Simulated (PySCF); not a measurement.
# How the numerical set-up moves the result for GaN (triplet)

Which parts of the numerical set-up matter for GaN (triplet)? Each run edits the base script.

The runs use PySCF 2.14.0; method and basis as typed in the scripts.

1 further run of the same task is left out (it didn't finish).

### Step 1. The system as given

GaN (triplet): 2 atoms, charge 0, spin multiplicity 3.

Bond lengths: Ga1–N2 1.860 Å.

### Step 2. The base run

Input file input.py:

```python
from pyscf import gto, scf

mol = gto.M(
    atom='Ga 0 0 0; N 0 0 1.86',
    basis='cc-pvdz',
    charge=0,
    spin=2,
    verbose=4,
)
mf = scf.UHF(mol)
mf.kernel()
mf.stability(internal=True, external=True)
mf.dip_moment()
print('orbital energies (hartree):', [e[max(0, n-3):n+3].round(4) for e, n in zip(mf.mo_energy, mol.nelec)])
```

Command:

```console
$ OMP_NUM_THREADS=1 python input.py
```

The log of this run is left out.

Base result: E(SCF) = -1977.577095 Eh, 15 cycles, ⟨S²⟩ = 2.106, μ = 1.80 D, internal unstable; real -> complex unstable; UHF/UKS -> GHF/GKS stable.

The bond length is a typed value, not an optimised one. A lower solution of the same kind exists, so this energy is an upper bound. The triplet is typed in the script; nothing here shows that it is the ground state.

### Step 3. Spin-free X2C on

Edit 1 changes spin-free X2C: off → on.

input.py: that of step 2 with these lines changed.

```diff
@@ -10,2 +10,3 @@
 mf = scf.UHF(mol)
+mf = mf.sfx2c1e()
 mf.kernel()
```

Command:

```console
$ OMP_NUM_THREADS=1 python input.py
```

Standard output:

```text
PySCF version 2.14.0

[INPUT] verbose = 4
[INPUT] num. atoms = 2
[INPUT] num. electrons = 38
[INPUT] charge = 0
[INPUT] spin (= nelec alpha-beta = 2S) = 2
[INPUT] symmetry False subgroup None
[INPUT] Mole.unit = angstrom
[INPUT] Symbol           X                Y                Z      unit          X                Y                Z       unit  Magmom
[INPUT]  1 Ga     0.000000000000   0.000000000000   0.000000000000 AA    0.000000000000   0.000000000000   0.000000000000 Bohr   0.0
[INPUT]  2 N      0.000000000000   0.000000000000   1.860000000000 AA    0.000000000000   0.000000000000   3.514890591691 Bohr   0.0

nuclear repulsion = 61.737341274
number of shells = 11
number of NR pGTOs = 103
number of NR cGTOs = 41
basis = cc-pvdz
ecp = {}

******** <class 'pyscf.x2c.sfx2c1e.sfX2C1eUHF'> ********
method = sfX2C1eUHF
initial guess = minao
damping factor = 0
level_shift factor = 0
DIIS = <class 'pyscf.scf.diis.CDIIS'>
diis_start_cycle = 1
diis_space = 8
diis_damp = 0
SCF conv_tol = 1e-09
SCF conv_tol_grad = None
SCF max_cycles = 50
direct_scf = True
direct_scf_tol = 1e-13
number electrons alpha = 20  beta = 18

******** <class 'pyscf.x2c.sfx2c1e.SpinFreeX2CHelper'> ********
approx = 1e
xuncontract = 1
Set gradient conv threshold to 3.16228e-05
init E= -1991.76696128144
[... the frontier-level lines of each cycle are left out ...]

cycle= 1 E= -1992.58843679391  delta_E= -0.821  |g|= 0.177  |ddm|=    1
cycle= 2 E= -1992.6205175287  delta_E= -0.0321  |g|= 0.117  |ddm|= 0.323
cycle= 3 E= -1992.63165207092  delta_E= -0.0111  |g|= 0.0498  |ddm|= 0.115
cycle= 4 E= -1992.63771399978  delta_E= -0.00606  |g|= 0.0286  |ddm|= 0.0936
cycle= 5 E= -1992.6409532675  delta_E= -0.00324  |g|= 0.0168  |ddm|= 0.0848
cycle= 6 E= -1992.64216355864  delta_E= -0.00121  |g|= 0.0102  |ddm|= 0.0582
cycle= 7 E= -1992.64265998239  delta_E= -0.000496  |g|= 0.00382  |ddm|= 0.0519
cycle= 8 E= -1992.64272462618  delta_E= -6.46e-05  |g|= 0.00268  |ddm|= 0.0129
cycle= 9 E= -1992.64277773123  delta_E= -5.31e-05  |g|= 0.00173  |ddm|= 0.0151
cycle= 10 E= -1992.6428084149  delta_E= -3.07e-05  |g|= 0.000729  |ddm|= 0.015
cycle= 11 E= -1992.64281426669  delta_E= -5.85e-06  |g|= 0.000254  |ddm|= 0.00808
cycle= 12 E= -1992.64281474228  delta_E= -4.76e-07  |g|= 6.86e-05  |ddm|= 0.00236
cycle= 13 E= -1992.64281475535  delta_E= -1.31e-08  |g|= 2e-05  |ddm|= 0.000268
cycle= 14 E= -1992.64281475632  delta_E= -9.73e-10  |g|= 7.69e-06  |ddm|= 7.46e-05
Extra cycle  E= -1992.64281475646  delta_E= -1.35e-10  |g|= 4.85e-06  |ddm|= 1.45e-05
converged SCF energy = -1992.64281475646  <S^2> = 2.1092773  2S+1 = 3.0719878
uhf_internal: lowest eigs of H = [-4.86172966e-02  7.33020522e-07  1.00446094e-01]
<class 'pyscf.x2c.sfx2c1e.sfX2C1eUHF'> wavefunction has an internal instability
uhf_real2complex: lowest eigs of H = [-0.00790316  0.00586155  0.16279849]
<class 'pyscf.x2c.sfx2c1e.sfX2C1eUHF'> wavefunction has an real -> complex instability
uhf_external: lowest eigs of H = [5.59795791e-06 2.17729865e-02 3.24818016e-02]
<class 'pyscf.x2c.sfx2c1e.sfX2C1eUHF'> wavefunction is stable in the UHF/UKS -> GHF/GKS stability analysis
Dipole moment(X, Y, Z, Debye): -0.00000, -0.00000, -1.84472
orbital energies (hartree): [array([-0.5062, -0.4436, -0.3638,  0.0478,  0.0622,  0.1439]), array([-0.8262, -0.3921, -0.3117,  0.0146,  0.0623,  0.0753])]
```

It took 1.6 s on 1 thread of Arm Neoverse V1, shared host.

This run: E(SCF) = -1992.642815 Eh, 14 cycles, ⟨S²⟩ = 2.109, μ = 1.84 D, internal unstable; real -> complex unstable; UHF/UKS -> GHF/GKS stable.

### Step 4. Jorge-dzp-dkh (X2C on)

Edit 2 changes basis set: cc-pvdz → jorge-dzp-dkh; spin-free X2C: off → on.

input.py: that of step 2 with these lines changed.

```diff
@@ -4,3 +4,3 @@
     atom='Ga 0 0 0; N 0 0 1.86',
-    basis='cc-pvdz',
+    basis='jorge-dzp-dkh',
     charge=0,
@@ -10,2 +10,3 @@
 mf = scf.UHF(mol)
+mf = mf.sfx2c1e()
 mf.kernel()
```

Command:

```console
$ OMP_NUM_THREADS=1 python input.py
```

Standard output:

```text
PySCF version 2.14.0

[INPUT] verbose = 4
[INPUT] num. atoms = 2
[INPUT] num. electrons = 38
[INPUT] charge = 0
[INPUT] spin (= nelec alpha-beta = 2S) = 2
[INPUT] symmetry False subgroup None
[INPUT] Mole.unit = angstrom
[INPUT] Symbol           X                Y                Z      unit          X                Y                Z       unit  Magmom
[INPUT]  1 Ga     0.000000000000   0.000000000000   0.000000000000 AA    0.000000000000   0.000000000000   0.000000000000 Bohr   0.0
[INPUT]  2 N      0.000000000000   0.000000000000   1.860000000000 AA    0.000000000000   0.000000000000   3.514890591691 Bohr   0.0

nuclear repulsion = 61.737341274
number of shells = 24
number of NR pGTOs = 112
number of NR cGTOs = 58
basis = jorge-dzp-dkh
ecp = {}

******** <class 'pyscf.x2c.sfx2c1e.sfX2C1eUHF'> ********
method = sfX2C1eUHF
initial guess = minao
damping factor = 0
level_shift factor = 0
DIIS = <class 'pyscf.scf.diis.CDIIS'>
diis_start_cycle = 1
diis_space = 8
diis_damp = 0
SCF conv_tol = 1e-09
SCF conv_tol_grad = None
SCF max_cycles = 50
direct_scf = True
direct_scf_tol = 1e-13
number electrons alpha = 20  beta = 18

******** <class 'pyscf.x2c.sfx2c1e.SpinFreeX2CHelper'> ********
approx = 1e
xuncontract = 1
Set gradient conv threshold to 3.16228e-05
init E= -1996.079936012
[... the frontier-level lines of each cycle are left out ...]

cycle= 1 E= -1996.43362074047  delta_E= -0.354  |g|= 0.207  |ddm|= 1.23
cycle= 2 E= -1996.46592118282  delta_E= -0.0323  |g|= 0.162  |ddm|= 0.425
cycle= 3 E= -1996.4793252102  delta_E= -0.0134  |g|= 0.0545  |ddm|= 0.139
cycle= 4 E= -1996.48584163102  delta_E= -0.00652  |g|= 0.0332  |ddm|= 0.127
cycle= 5 E= -1996.48980425254  delta_E= -0.00396  |g|= 0.0198  |ddm|= 0.122
cycle= 6 E= -1996.49105607965  delta_E= -0.00125  |g|= 0.0123  |ddm|= 0.0655
cycle= 7 E= -1996.49163349084  delta_E= -0.000577  |g|= 0.00578  |ddm|= 0.0611
cycle= 8 E= -1996.49174666614  delta_E= -0.000113  |g|= 0.00229  |ddm|= 0.0315
cycle= 9 E= -1996.49176668445  delta_E= -2e-05  |g|= 0.00161  |ddm|= 0.00773
cycle= 10 E= -1996.49178526501  delta_E= -1.86e-05  |g|= 0.000878  |ddm|= 0.0111
cycle= 11 E= -1996.4917917004  delta_E= -6.44e-06  |g|= 0.000346  |ddm|= 0.00859
cycle= 12 E= -1996.4917923844  delta_E= -6.84e-07  |g|= 0.000116  |ddm|= 0.00286
cycle= 13 E= -1996.49179243596  delta_E= -5.16e-08  |g|= 2.67e-05  |ddm|= 0.000868
cycle= 14 E= -1996.49179243727  delta_E= -1.31e-09  |g|= 7.26e-06  |ddm|= 8.64e-05
cycle= 15 E= -1996.49179243738  delta_E= -1.08e-10  |g|= 3.12e-06  |ddm|= 2.1e-05
Extra cycle  E= -1996.49179243739  delta_E= -1.18e-11  |g|= 1.83e-06  |ddm|= 7.06e-06
converged SCF energy = -1996.49179243739  <S^2> = 2.0734945  2S+1 = 3.0486026
uhf_internal: lowest eigs of H = [-4.82576229e-02  4.95643619e-07  1.22548157e-01]
<class 'pyscf.x2c.sfx2c1e.sfX2C1eUHF'> wavefunction has an internal instability
uhf_real2complex: lowest eigs of H = [-0.01048534  0.00570874  0.16582957]
<class 'pyscf.x2c.sfx2c1e.sfX2C1eUHF'> wavefunction has an real -> complex instability
uhf_external: lowest eigs of H = [5.68492507e-06 1.76690448e-02 3.56705406e-02]
<class 'pyscf.x2c.sfx2c1e.sfX2C1eUHF'> wavefunction is stable in the UHF/UKS -> GHF/GKS stability analysis
Dipole moment(X, Y, Z, Debye): -0.00000, -0.00000, -2.23493
orbital energies (hartree): [array([-0.5014, -0.4346, -0.3619,  0.0562,  0.069 ,  0.1737]), array([-0.8231, -0.3934, -0.3148,  0.0216,  0.0639,  0.0791])]
```

Run time: 3.5 s. Hardware: 1 thread of Arm Neoverse V1, shared host; peak memory 0.14 GiB.

Outcome: E(SCF) = -1996.491792 Eh, 15 cycles, ⟨S²⟩ = 2.073, μ = 2.23 D, internal unstable; real -> complex unstable; UHF/UKS -> GHF/GKS stable.

### Step 5. Cartesian functions on

Edit 3 changes Cartesian functions: off → on.

input.py: that of step 2 with these lines changed.

```diff
@@ -7,2 +7,3 @@
     spin=2,
+    cart=True,
     verbose=4,
```

Command:

```console
$ OMP_NUM_THREADS=1 python input.py
```

Standard output:

```text
PySCF version 2.14.0

[INPUT] verbose = 4
[INPUT] num. atoms = 2
[INPUT] num. electrons = 38
[INPUT] charge = 0
[INPUT] spin (= nelec alpha-beta = 2S) = 2
[INPUT] symmetry False subgroup None
[INPUT] Mole.unit = angstrom
[INPUT] Cartesian GTO integrals (6d 10f)
[INPUT] Symbol           X                Y                Z      unit          X                Y                Z       unit  Magmom
[INPUT]  1 Ga     0.000000000000   0.000000000000   0.000000000000 AA    0.000000000000   0.000000000000   0.000000000000 Bohr   0.0
[INPUT]  2 N      0.000000000000   0.000000000000   1.860000000000 AA    0.000000000000   0.000000000000   3.514890591691 Bohr   0.0

nuclear repulsion = 61.737341274
number of shells = 11
number of NR pGTOs = 110
number of NR cGTOs = 44
basis = cc-pvdz
ecp = {}

******** <class 'pyscf.scf.uhf.UHF'> ********
method = UHF
initial guess = minao
damping factor = 0
level_shift factor = 0
DIIS = <class 'pyscf.scf.diis.CDIIS'>
diis_start_cycle = 1
diis_space = 8
diis_damp = 0
SCF conv_tol = 1e-09
SCF conv_tol_grad = None
SCF max_cycles = 50
direct_scf = True
direct_scf_tol = 1e-13
number electrons alpha = 20  beta = 18
Set gradient conv threshold to 3.16228e-05
init E= -1976.70774466315
[... the frontier-level lines of each cycle are left out ...]

cycle= 1 E= -1977.52048072577  delta_E= -0.813  |g|= 0.187  |ddm|= 1.09
cycle= 2 E= -1977.55366335462  delta_E= -0.0332  |g|= 0.127  |ddm|= 0.346
cycle= 3 E= -1977.5658800792  delta_E= -0.0122  |g|= 0.0512  |ddm|= 0.121
cycle= 4 E= -1977.57204862304  delta_E= -0.00617  |g|= 0.0302  |ddm|= 0.0924
cycle= 5 E= -1977.57562077077  delta_E= -0.00357  |g|= 0.0176  |ddm|= 0.0888
cycle= 6 E= -1977.57693308816  delta_E= -0.00131  |g|= 0.011  |ddm|= 0.0593
cycle= 7 E= -1977.5775106709  delta_E= -0.000578  |g|= 0.00413  |ddm|= 0.0549
cycle= 8 E= -1977.57758689324  delta_E= -7.62e-05  |g|= 0.00254  |ddm|= 0.0161
cycle= 9 E= -1977.5776268802  delta_E= -4e-05  |g|= 0.00176  |ddm|= 0.0115
cycle= 10 E= -1977.57765766444  delta_E= -3.08e-05  |g|= 0.000792  |ddm|= 0.0145
cycle= 11 E= -1977.57766465614  delta_E= -6.99e-06  |g|= 0.000261  |ddm|= 0.00842
cycle= 12 E= -1977.57766526126  delta_E= -6.05e-07  |g|= 7.04e-05  |ddm|= 0.00274
cycle= 13 E= -1977.57766527861  delta_E= -1.74e-08  |g|= 2.05e-05  |ddm|= 0.000349
cycle= 14 E= -1977.57766528003  delta_E= -1.42e-09  |g|= 7.95e-06  |ddm|= 9.35e-05
cycle= 15 E= -1977.57766528015  delta_E= -1.16e-10  |g|= 2.67e-06  |ddm|= 3.25e-05
Extra cycle  E= -1977.57766528016  delta_E= -1.43e-11  |g|= 1.56e-06  |ddm|= 4.44e-06
converged SCF energy = -1977.57766528016  <S^2> = 2.1068357  2S+1 = 3.0703978
uhf_internal: lowest eigs of H = [-4.90807914e-02  1.01346266e-06  9.68652197e-02]
<class 'pyscf.scf.uhf.UHF'> wavefunction has an internal instability
uhf_real2complex: lowest eigs of H = [-0.00791436  0.00592445  0.15700452]
<class 'pyscf.scf.uhf.UHF'> wavefunction has an real -> complex instability
uhf_external: lowest eigs of H = [5.78111004e-06 2.10915381e-02 3.01339955e-02]
<class 'pyscf.scf.uhf.UHF'> wavefunction is stable in the UHF/UKS -> GHF/GKS stability analysis
Dipole moment(X, Y, Z, Debye): -0.00000,  0.00000, -1.80599
orbital energies (hartree): [array([-0.5067, -0.4436, -0.3598,  0.0473,  0.0616,  0.1423]), array([-0.8255, -0.3857, -0.3133,  0.0139,  0.0601,  0.0744])]
```

It took 1.7 s on 1 thread of Arm Neoverse V1, shared host.

Outcome: E(SCF) = -1977.577665 Eh (-0.0155 eV from the base), 15 cycles, ⟨S²⟩ = 2.107, μ = 1.81 D, internal unstable; real -> complex unstable; UHF/UKS -> GHF/GKS stable.

(Part 1 of 2 ends here.)
